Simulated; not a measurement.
# Sr2Cu2Si2Cl: the cost of one run

Program: an electronic-structure code. Level of theory: DFT PBE+D3(BJ), scalar-relativistic, plane waves, PAW. These are calculated values, not measurements.

2 further runs of the same task are left out: 2 set aside as unsound or not needed.

**1. Starting point**

Symmetry: P-6m2, No. 187, hexagonal system. Conventional cell: a = 4.090 Å, b = 4.090 Å, c = 4.668 Å, α = 90.00°, β = 90.00°, γ = 120.00°. Around Sr (site symmetry -6m2) lie 6 Si at 3.32 Å and 6 Cu at 3.32 Å. Si (site symmetry -6m2) has 3 Cu at 2.36 Å and 6 Sr at 3.32 Å as nearest neighbours. Cu (site symmetry -6m2) is surrounded by 3 Si at 2.36 Å.

Structure file:

```
Sr Si Cu
1.0
     4.08961    0.00000    0.00000
    -2.04481    3.54171    0.00000
     0.00000    0.00000    4.66786
Sr Si Cu
1 1 1
Cartesian
  0.0000 0.0000 0.0000
  2.0448 1.1806 2.3339
  0.0000 2.3611 2.3339
```

Source of the structure: the Materials Project (structure only).

**6. Setting up the map**

Atoms count from 1 in the order of the input.

Cl is moved over the surface cell at a fixed height above a rigid substrate; the origin of the map has the adsorbate above Si6; the height is held at 2.20 Å.

First coordinate, position of Cl7 along the first surface vector, from above Si6: 4 values from 0.00 to 0.75, periodic. Second coordinate, position of Cl7 along the second surface vector, from above Si6: 4 values from 0.00 to 0.75, periodic.

Nothing else is relaxed. Points are written as (first, second).

The two vectors of the plane (Å): (4.066, 0.000, 0.000); (-2.033, 5.786, 0.000).

(The set-up runs are not shown.)

**7. Point (0/4, 0/4) of the map's two axes**

input.yaml

```yaml
crystal:
  lattice:
    - [4.065721028, 0.0, 0.0]
    - [-2.032860514, 5.7861827985, 0.0]
    - [0.0, 0.0, 20.5732806418]
  atoms:
    - { symbol: Cu, position: [0.4042910994, 0.8085821989, 0.19442694] }
    - { symbol: Sr, position: [0.6851493194, 0.3702986387, 0.2170619516] }
    - { symbol: Si, position: [0.9660075392, 0.9320150785, 0.2396969634] }
    - { symbol: Cu, position: [0.0910724124, 0.1821142139, 0.3300948225] }
    - { symbol: Sr, position: [0.374593336, 0.7491078549, 0.3591311572] }
    - { symbol: Si, position: [0.6611882344, 0.3223570255, 0.3681124451] }
    - { symbol: Cl, position: [0.6611882344, 0.3223570255, 0.4750472621] }
basis:
  ecutwfc: 420
kpoints:
  mp_grid: { grid: [7, 5, 1] }
hamiltonian:
  xc: pbe
  dispersion: d3bj
scf:
  occupations: { method: gaussian, width: 0.1 }
output:
  forces: true
  eigenvalues: true
efield:
  axis: 3
  dipole_correction: true
  ramp_width: 0.04
```

On the command line:

```console
> dft run input.yaml --threads 1 --pin off --max-ram 3072MiB --backend cpu --events-out ev --progress --plain --runs-dir out
```

What time and memory should one allow on 1 thread of Intel Xeon Platinum 8259CL at 2.50GHz (Skylake/Cascade Lake), shared host?

About 36 s, with a peak of 0.78 GiB.
